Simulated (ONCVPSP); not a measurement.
# Pseudopotential generation for germanium: ONCV, PBEsol

Do these settings give a usable potential? It is generated, then checked for transferability, scattering, ghosts and hardness.

Program: ONCVPSP 4.0.1.1 (patched build). Reference atom: PBEsol, scalar-relativistic, spherical and spin-unpolarised. All values are calculated.

### 1 The atom and the settings

The settings as typed:

- element: germanium (Ge, Z = 32)
- type: optimised norm-conserving Vanderbilt (ONCV)
- frozen core: [Ar]
- valence charge: 14
- reference configuration: 3d10 4s2 4p0.5 (charge +1.5)
- partial waves: 4s: rc 1.45 bohr, ncon 4, nbas 7, qcut 5.4 1/bohr, 3 projectors, debl 2.8 Ha; 4p: rc 2.25 bohr, ncon 4, nbas 8, qcut 4.1 1/bohr, 2 projectors, debl 1.6 Ha; 3d: rc 0.95 bohr, ncon 4, nbas 8, qcut 15.3 1/bohr, local; f scattering state at 0.25 Ha: rc 1.70 bohr, ncon 3, nbas 7, qcut 5.9 1/bohr, 3 projectors, debl 3.6 Ha
- local potential: the d channel
- core correction: Teter function fitted to the true core (icmod 2), fcfact 0.7

An earlier all-electron run gives the scale for the radii.

All-electron outer shells of the reference configuration (PBEsol, scalar-relativistic, ld1.x):

```
shell  level (eV)  outermost node (bohr)  outermost maximum (bohr)
   3s     -182.43                   0.26                      0.54
   3p     -129.74                   0.23                      0.54
   3d      -43.58                      –                      0.50
   4s      -24.47                   0.77                      1.69
   4p      -15.41                   0.82                      2.03
```

### 2 Generating the potential

File Ge.dat:

```
# ATOM AND REFERENCE CONFIGURATION
# atsym  z   nc   nv     iexc    psfile
  Ge 32.00    5    3  -116133      upf
#
#   n    l    f
    1    0    2.00
    2    0    2.00
    2    1    6.00
    3    0    2.00
    3    1    6.00
    3    2   10.00
    4    0    2.00
    4    1    0.50
#
# PSEUDOPOTENTIAL AND OPTIMIZATION
# lmax
    3
#
#   l,   rc,      ep,       ncon, nbas, qcut
    0    1.45    0.00    4    7    5.40
    1    2.25    0.00    4    8    4.10
    2    0.95    0.00    4    8   15.30
    3    1.70    0.25    3    7    5.90
#
# LOCAL POTENTIAL
# lloc, lpopt,  rc(5),   dvloc0
    2    5    0.95    0.00
#
# VANDERBILT-KLEINMAN-BYLANDER PROJECTORs
# l, nproj, debl
    0    3    2.80
    1    2    1.60
    2    0    0.90
    3    3    3.60
#
# MODEL CORE CHARGE
# icmod, fcfact, rcfact
    2    0.70    1.00
#
# LOG DERIVATIVE ANALYSIS
# epsh1, epsh2, depsh
   -3.00    5.00    0.02
#
# OUTPUT GRID
# rlmax, drl
    6.00    0.01
#
# TEST CONFIGURATIONS
# ncnf
    4
# nvcnf
#   n    l    f
    3
    3    2   10.00
    4    0    2.00
    4    1    2.00
#
    3
    3    2   10.00
    4    0    2.00
    4    1    1.00
#
    3
    3    2   10.00
    4    0    2.00
    4    1    0.00
#
    3
    3    2   10.00
    4    0    0.00
    4    1    4.00
#
```

The run is started by

```bash
$ oncvpsp.x < Ge.dat > Ge.out
```

Output in Ge.out (without the consistency checks and plot data):

```text
ONCVPSP  (Optimized Norm-Conservinng Vanderbilt PSeudopotential)
scalar-relativistic version 4.0.1.1, modified

#   n    l    f        energy (Ha)
    1    0    2.00    -4.0301145E+02
    2    0    2.00    -5.0896682E+01
    2    1    6.00    -4.4555977E+01
    3    0    2.00    -6.7040612E+00
    3    1    6.00    -4.7677337E+00
    3    2   10.00    -1.6016237E+00
    4    0    2.00    -8.9913721E-01
    4    1    0.50    -5.6639157E-01

Reference configufation results
  iterations    25
  all-electron total energy (Ha)   -2.09677555D+03

Begin loop to  construct optimized pseudo wave functions
and semi-local pseudopoentials for all angular momenta

   Wellstate for l =  0  n =  6
     eigenvalue =   1.9009
     asymptotic potential =   2.4009
     half-point radius =  3.2607

   Wellstate for l =  0  n =  7
     eigenvalue =   4.7009
     asymptotic potential =   5.2009
     half-point radius =  3.0666

Calculating optimized projector #   1

 for l=   0

    Fraction of norm inside rc  0.228720
    Optimizing pswf for qcut=   5.40 a_B^-1,  ecut=  14.59 Ha
    Residual kinetic energy error=  5.28D-04 Ha

    Energy error per electron        Cutoff
         Ha          eV             Ha
         0.01000     0.27211        6.08
         0.00100     0.02721        9.32
         0.00010     0.00272       51.17
         0.00001     0.00027       64.69

Calculating optimized projector #   2

 for l=   0

    Fraction of norm inside rc  0.072140
    Optimizing pswf for qcut=   5.40 a_B^-1,  ecut=  14.59 Ha
    Residual kinetic energy error=  9.99D-04 Ha

    Energy error per electron        Cutoff
         Ha          eV             Ha
         0.01000     0.27211       10.13
         0.00100     0.02721       14.56
         0.00010     0.00272       30.13
         0.00001     0.00027       77.97

Calculating optimized projector #   3

 for l=   0

    Fraction of norm inside rc  0.048169
    Optimizing pswf for qcut=   5.40 a_B^-1,  ecut=  14.59 Ha
    Residual kinetic energy error=  4.08D-03 Ha

    Energy error per electron        Cutoff
         Ha          eV             Ha
         0.01000     0.27211       13.21
         0.00100     0.02721       17.44
         0.00010     0.00272       50.72
         0.00001     0.00027      105.52

   Wellstate for l =  1  n =  6
     eigenvalue =   1.0336
     asymptotic potential =   1.5336
     half-point radius =  4.7061

Calculating optimized projector #   1

 for l=   1

    Fraction of norm inside rc  0.480158
    Optimizing pswf for qcut=   4.10 a_B^-1,  ecut=   8.42 Ha
    Residual kinetic energy error=  9.92D-05 Ha

    Energy error per electron        Cutoff
         Ha          eV             Ha
         0.01000     0.27211        2.15
         0.00100     0.02721        5.16
         0.00010     0.00272        8.80
         0.00001     0.00027       35.06

Calculating optimized projector #   2

 for l=   1

    Fraction of norm inside rc  0.113060
    Optimizing pswf for qcut=   4.10 a_B^-1,  ecut=   8.42 Ha
    Residual kinetic energy error=  5.36D-04 Ha

    Energy error per electron        Cutoff
         Ha          eV             Ha
         0.01000     0.27211        3.60
         0.00100     0.02721        7.47
         0.00010     0.00272       15.44
         0.00001     0.00027       41.75

Calculating optimized projector #   1

 for l=   2

    Fraction of norm inside rc  0.771432
    Optimizing pswf for qcut=  15.29 a_B^-1,  ecut= 116.87 Ha
    Residual kinetic energy error=  5.65D-05 Ha

    Energy error per electron        Cutoff
         Ha          eV             Ha
         0.01000     0.27211       88.39
         0.00100     0.02721      101.92
         0.00010     0.00272      114.08
         0.00001     0.00027      250.46

   Wellstate for l =  3  n =  4
     eigenvalue =   0.2500
     asymptotic potential =   0.7500
     half-point radius =  4.9343

   Wellstate for l =  3  n =  6
     eigenvalue =   3.8500
     asymptotic potential =   4.3500
     half-point radius =  3.2655

   Wellstate for l =  3  n =  7
     eigenvalue =   7.4500
     asymptotic potential =   7.9500
     half-point radius =  2.9590

Calculating optimized projector #   1

 for l=   3

    Fraction of norm inside rc  0.017203
    Optimizing pswf for qcut=   5.90 a_B^-1,  ecut=  17.42 Ha
    Residual kinetic energy error=  1.96D-05 Ha

    Energy error per electron        Cutoff
         Ha          eV             Ha
         0.01000     0.27211        3.51
         0.00100     0.02721        8.43
         0.00010     0.00272       13.92
         0.00001     0.00027       20.90

Calculating optimized projector #   2

 for l=   3

    Fraction of norm inside rc  0.148636
    Optimizing pswf for qcut=   5.90 a_B^-1,  ecut=  17.42 Ha
    Residual kinetic energy error=  1.41D-02 Ha

    Energy error per electron        Cutoff
         Ha          eV             Ha
         0.01000     0.27211       18.32
         0.00100     0.02721       38.35
         0.00010     0.00272       92.02
         0.00001     0.00027      127.74

Calculating optimized projector #   3

 for l=   3

    Fraction of norm inside rc  0.111636
    Optimizing pswf for qcut=   5.90 a_B^-1,  ecut=  17.42 Ha
    Residual kinetic energy error=  1.20D-01 Ha

    Energy error per electron        Cutoff
         Ha          eV             Ha
         0.01000     0.27211       25.57
         0.00100     0.02721       56.16
         0.00010     0.00272      127.50

Construct Vanderbilt / Kleinmman-Bylander projectors

B matrix Hermiticity error, ll=   0
   1   2   -1.5686E-04
   1   3    3.1143E-04
   2   3    1.1539E-04

  Orthonormal projector coefficients  2.6494E+01 -1.3776E+01  7.2325E+00

B matrix Hermiticity error, ll=   1
   1   2   -7.0995E-05

  Orthonormal projector coefficients  1.0265E+01  5.0664E-01

B matrix Hermiticity error, ll=   3
   1   2   -3.3468E-05
   1   3    7.9705E-06
   2   3    1.2646E-04

  Orthonormal projector coefficients  3.7975E+01 -6.9194E+00 -2.4222E+00

Model core correction analysis
  based on d2Exc/dn_idn_j

d2excae - all-electron derivatives

   -3.334330D-02   -7.031515D-03   -4.113354D-03
   -7.030436D-03   -4.156804D-02   -3.800861D-02
   -4.112434D-03   -3.800285D-02   -4.208887D-02

d2excps - pseudofunction derivatives with no core correction

   -5.367083D-02   -7.591116D-03   -4.359894D-03
   -7.589871D-03   -4.268799D-02   -3.838306D-02
   -4.359003D-03   -3.837775D-02   -4.209169D-02

rms 2nd derivative error    6.794536E-03

amplitude prefactor, scale prefactor
    1.1872    2.4131

d2excps - pseudofunction derivatives with core correction

   -3.753516D-02   -6.940180D-03   -4.011182D-03
   -6.939159D-03   -4.231403D-02   -3.819786D-02
   -4.010308D-03   -3.819200D-02   -4.199868D-02

rms 2nd derivative error    1.423824E-03

Pseudoatom total energy  -92.301569

Diagnostic tests using Vanderbilt-Kleinman-Bylander pseudopotentials
  1 or more projectors used as specified by nproj input data

   l    rcore       rmatch      e in        delta e   norm test  slope test

   0   1.4579987   1.5022667  -0.8991372  -0.0000010   1.0000434   1.0000311
run_diag: lschvkbbe ERROR   2   1   0  60  1.90086279E+00  1.66077651E+00
   0   1.4579987   1.5022667   1.9008628  -0.2400863   0.1119199   0.1394935
run_diag: lschvkbbe ERROR   3   2   0  60  4.70086279E+00  4.18077651E+00
   0   1.4579987   1.5022667   4.7008628  -0.5200863   0.4831165   0.2760105

   1   2.2563670   2.3248752  -0.5663916  -0.0000009   1.0000295   1.0000425
   1   2.2563670   2.3248752   1.0336084   0.0000047   1.0001467   1.0001467

   2   0.9534557   0.9824047  -1.6016237  -0.0000161   0.9999954   1.0000270

   3   1.7033529   1.7550704   0.2500000  -0.0001471   1.0000317   1.0000317
   3   1.7033529   1.7550704   3.8500000   0.0000826   1.0002198   1.0002198
   3   1.7033529   1.7550704   7.4500000  -0.0006162   1.0003837   1.0003837

 Testing for bound ghosts
   n   l    E NL Schr. Eq   E Basis Diag.   E Cutoff

       0                       -7.075508    122.22  WARNING - GHOST(-)
   1   0       -0.899138       -0.885949    122.22

       1                       -4.151802     59.22  WARNING - GHOST(-)
   2   1       -0.566392       -0.565248     59.22

   4   3       -0.079944        0.281505    132.53

 Testing for highly-localized positive-energy ghosts
       l    <radius>/rc     E Basis Diag.   E Cutoff

       0        0.265402        9.713918    122.22  WARNING - GHOST(+)

       3        0.504545       56.090547    132.53  WARNING - GHOST(+)

Test configuration 0

   n   l     f        eae           eps        diff
   1   0  2.0000 -403.01144885
   2   0  2.0000  -50.89668181
   2   1  6.0000  -44.55597686
   3   0  2.0000   -6.70406123
   3   1  6.0000   -4.76773373
   3   2 10.0000   -1.60162372   -1.60163984   -1.61D-05
   4   0  2.0000   -0.89913721   -0.89913825   -1.04D-06
   4   1  0.5000   -0.56639157   -0.56639244   -8.76D-07

    Total energies and differences
      AE_ref= -2.09677555D+03  AE_tst= -2.09677555D+03  dif=  0.00D+00
      PS_ref= -9.23015693D+01  PS_tst= -9.23015693D+01  dif=  4.26D-14
      PSP excitation error= -4.26D-14

Test configuration 1

   n   l     f        eae           eps        diff
   1   0  2.0000 -402.47925915
   2   0  2.0000  -50.36994596
   2   1  6.0000  -44.02854919
   3   0  2.0000   -6.17815540
   3   1  6.0000   -4.24181632
   3   2 10.0000   -1.07721084   -1.07960873   -2.40D-03
   4   0  2.0000   -0.43157489   -0.43142514    1.50D-04
   4   1  2.0000   -0.14321623   -0.14312035    9.59D-05

    Total energies and differences
      AE_ref= -2.09677555D+03  AE_tst= -2.09729404D+03  dif= -5.18D-01
      PS_ref= -9.23015693D+01  PS_tst= -9.28199753D+01  dif= -5.18D-01
      PSP excitation error= -8.07D-05

Test configuration 2

   n   l     f        eae           eps        diff
   1   0  2.0000 -402.81481964
   2   0  2.0000  -50.70273372
   2   1  6.0000  -44.36169648
   3   0  2.0000   -6.51055147
   3   1  6.0000   -4.57423367
   3   2 10.0000   -1.40889149   -1.40992684   -1.04D-03
   4   0  2.0000   -0.73106627   -0.73094109    1.25D-04
   4   1  1.0000   -0.41368296   -0.41357707    1.06D-04

    Total energies and differences
      AE_ref= -2.09677555D+03  AE_tst= -2.09702014D+03  dif= -2.45D-01
      PS_ref= -9.23015693D+01  PS_tst= -9.25461583D+01  dif= -2.45D-01
      PSP excitation error=  3.31D-06

Test configuration 3

   n   l     f        eae           eps        diff
   1   0  2.0000 -403.22436181
   2   0  2.0000  -51.10592045
   2   1  6.0000  -44.76566347
   3   0  2.0000   -6.91266269
   3   1  6.0000   -4.97630339
   3   2 10.0000   -1.80910453   -1.80791039    1.19D-03
   4   0  2.0000   -1.07613442   -1.07635130   -2.17D-04

    Total energies and differences
      AE_ref= -2.09677555D+03  AE_tst= -2.09645239D+03  dif=  3.23D-01
      PS_ref= -9.23015693D+01  PS_tst= -9.19783185D+01  dif=  3.23D-01
      PSP excitation error= -9.15D-05

Test configuration 4

   n   l     f        eae           eps        diff
   1   0  2.0000 -402.60771578
   2   0  2.0000  -50.49327728
   2   1  6.0000  -44.15183350
   3   0  2.0000   -6.30569103
   3   1  6.0000   -4.36892632
   3   2 10.0000   -1.20061215   -1.20052097    9.12D-05
   4   1  4.0000   -0.19141694   -0.19128186    1.35D-04

    Total energies and differences
      AE_ref= -2.09677555D+03  AE_tst= -2.09669824D+03  dif=  7.73D-02
      PS_ref= -9.23015693D+01  PS_tst= -9.22246238D+01  dif=  7.69D-02
      PSP excitation error=  3.67D-04
```

Wall time 7.6 s (1 thread of Intel Xeon Platinum 8259CL at 2.50GHz, shared host).

Partial waves on a coarse radial grid (AE all-electron, PS pseudo):

| r (bohr) | 4p AE | 4p PS |
| --- | --- | --- |
| 0.113 | 0.1803 | 0.0049 |
| 0.225 | -0.0007 | 0.0194 |
| 0.338 | -0.2166 | 0.0433 |
| 0.450 | -0.2996 | 0.0756 |
| 0.563 | -0.2657 | 0.1165 |
| 0.675 | -0.1650 | 0.1645 |
| 0.788 | -0.0348 | 0.2194 |
| 0.900 | 0.0993 | 0.2787 |
| 1.013 | 0.2266 | 0.3410 |
| 1.125 | 0.3389 | 0.4030 |
| 1.238 | 0.4356 | 0.4637 |
| 1.350 | 0.5147 | 0.5202 |
| 1.463 | 0.5785 | 0.5722 |
| 1.575 | 0.6269 | 0.6171 |
| 1.688 | 0.6623 | 0.6539 |
| 1.800 | 0.6856 | 0.6804 |
| 1.913 | 0.6986 | 0.6964 |
| 2.025 | 0.7026 | 0.7020 |
| 2.138 | 0.6989 | 0.6988 |
| 2.250 | 0.6889 | 0.6889 |
| 2.363 | 0.6735 | 0.6735 |
| 2.475 | 0.6541 | 0.6541 |
| 2.588 | 0.6312 | 0.6312 |
| 2.700 | 0.6061 | 0.6061 |
| 2.813 | 0.5790 | 0.5790 |
| 2.925 | 0.5511 | 0.5510 |

Densities times 4π (e/bohr³); a dash where the program caps the true core:

| r (bohr) | pseudo valence | true core | model core |
| --- | --- | --- | --- |
| 0.113 | 2.696 | – | 83.53 |
| 0.338 | 63.62 | 111.1 | 62.27 |
| 0.563 | 50.92 | 47.24 | 34.02 |
| 0.788 | 15.59 | 14.08 | 13.06 |
| 1.013 | 5.776 | 3.327 | 3.222 |
| 1.238 | 2.541 | 0.7363 | 0.4117 |
| 1.463 | 1.347 | 0.1609 | 0.01124 |
| 1.688 | 0.8034 | 0.03529 | 0.001502 |
| 1.913 | 0.5049 | 0.007826 | 0.0006733 |
| 2.138 | 0.3213 | 0.001752 | 1.026e-05 |
| 2.363 | 0.2037 | 0.0003965 | 7.127e-05 |
| 2.588 | 0.1281 | 9.024e-05 | 1.408e-06 |
| 2.813 | 0.07983 | 2.072e-05 | 8.444e-06 |

### 3 The configuration tests of the same run

Excitation and ionisation energies from 3d10 4s2 4p0.5, with the error of the potential.

| valence configuration | charge | ΔE all-electron (eV) | error AE − PS (meV) |
| --- | --- | --- | --- |
| 3d10 4s2 4p2 | 0 | -14.109 | -2.2 |
| 3d10 4s2 4p1 | +1 | -6.656 | +0.1 |
| 3d10 4s2 4p0 | +2 | 8.794 | -2.5 |
| 3d10 4s0 4p4 | 0 | 2.104 | +10.0 |

### 4 Does it scatter like the atom?

Taken from the files of the generation run. The phase is arctan(r·R′/R) of the radial function R, unwrapped, with energies in Ha. A pole is an energy at which the radial function vanishes at the test radius. The pseudo phase is shifted by a multiple of π to meet the all-electron one at the reference energy. Levels narrower than the energy grid can be missing from the poles. The last column is the largest difference on the grid between −0.5 and +0.5 Ha.

| channel | radius (bohr) | reference (Ha) | poles AE | poles PS | window around the reference with phases within 0.05 rad (Ha) | largest difference near zero (rad) |
| --- | --- | --- | --- | --- | --- | --- |
| s | 1.48 | -0.90 | 3.85 | 3.85 | the whole range | 0.000 |
| p | 2.28 | -0.57 | 0.52 | 0.52 | the whole range | 0.000 |
| d | 0.96 | -1.60 | 0.21 | 0.38 | below 1.6 | 0.022 |
| f | 1.72 | 0.25 | 4.35 | 4.35 | the whole range | 0.000 |

Phases (rad) along the scan:

| E (Ha) | d AE | d PS | f AE | f PS |
| --- | --- | --- | --- | --- |
| -2.98 | -0.139 | -0.091 | 1.305 | 1.305 |
| -2.54 | -0.547 | -0.524 | 1.284 | 1.284 |
| -2.10 | -0.884 | -0.879 | 1.259 | 1.259 |
| -1.66 | -1.120 | -1.120 | 1.226 | 1.226 |
| -1.22 | -1.282 | -1.280 | 1.184 | 1.184 |
| -0.78 | -1.398 | -1.392 | 1.125 | 1.125 |
| -0.34 | -1.485 | -1.473 | 1.040 | 1.040 |
| 0.10 | -1.555 | -1.537 | 0.903 | 0.903 |
| 0.54 | -1.614 | -1.588 | 0.663 | 0.663 |
| 0.98 | -1.667 | -1.632 | 0.218 | 0.218 |
| 1.42 | -1.715 | -1.671 | -0.414 | -0.415 |
| 1.86 | -1.763 | -1.706 | -0.897 | -0.897 |
| 2.30 | -1.811 | -1.740 | -1.162 | -1.162 |
| 2.74 | -1.863 | -1.773 | -1.313 | -1.313 |
| 3.18 | -1.919 | -1.806 | -1.410 | -1.410 |
| 3.62 | -1.984 | -1.840 | -1.481 | -1.481 |
| 4.06 | -2.061 | -1.876 | -1.537 | -1.537 |
| 4.50 | -2.156 | -1.915 | -1.587 | -1.587 |
| 4.94 | -2.277 | -1.958 | -1.638 | -1.638 |

### 5 Plane-wave cutoff and ghosts

Read off the output, the cutoffs (Ha) at which the residual kinetic energy of the hardest occupied pseudo-wave falls to 1 and 0.1 mHa per electron: 102 Ha and 114 Ha.

The program's own ghost test: GHOST(-) flagged for s at -192.5 eV, p at -113.0 eV; GHOST(+) flagged for s at 264.3 eV, f at 1526.3 eV.

Cutoff (Ha) at which the first wave of each channel reaches a given error (Ha per electron):

| error | s | p | d | f |
| --- | --- | --- | --- | --- |
| 1.0e-02 | 6.1 | 2.2 | 88.4 | 3.5 |
| 3.2e-03 | 7.4 | 2.8 | 95.9 | 5.6 |
| 1.0e-03 | 9.3 | 5.2 | 101.9 | 8.4 |
| 3.2e-04 | 28.1 | 6.9 | 107.6 | 11.3 |
| 1.0e-04 | 51.2 | 8.8 | 114.1 | 13.9 |
| 3.2e-05 | 57.8 | 19.9 | 142.8 | 16.4 |
| 1.0e-05 | 64.7 | 35.1 | 250.5 | 20.9 |

### 6 Summary of results

| quantity | value |
| --- | --- |
| cutoffs for 1 and 0.1 mHa per electron, occupied waves | 102 Ha and 114 Ha |
| bound ghosts | s at -192.53 eV, p at -112.98 eV |
| GHOST(+) flags | s at 264 eV, f at 1526 eV |
| largest test error (AE − PS) | +10.0 meV, for 3d10 4s0 4p4 |
| largest phase difference near zero energy, channels read | 0.022 rad |
| rms error of d²Exc/dn², without and with the model core | 6.79 and 1.42 mHa |

It has a bound ghost (s, p), a state that the atom doesn't have, and that rules the file out. Close by lies the frozen 3s level (-182.4 eV). The worst unpolarised test, 3d10 4s0 4p4, is off by 10.0 meV on 2.1 eV; by total energies transferability rates as good. Atomic tests can pass in spite of a ghost, since they solve only for the levels asked. The potential is very hard: the looser tolerance needs 102 Ha. At the looser tolerance the 3d wave is the slowest; 4s needs 9 Ha. Near zero energy the phases of the channels with partial waves agree within 0.022 rad. The program also flags highly localised states, GHOST(+) (s, f). These are tests on the free atom; a crystal test is still owed.
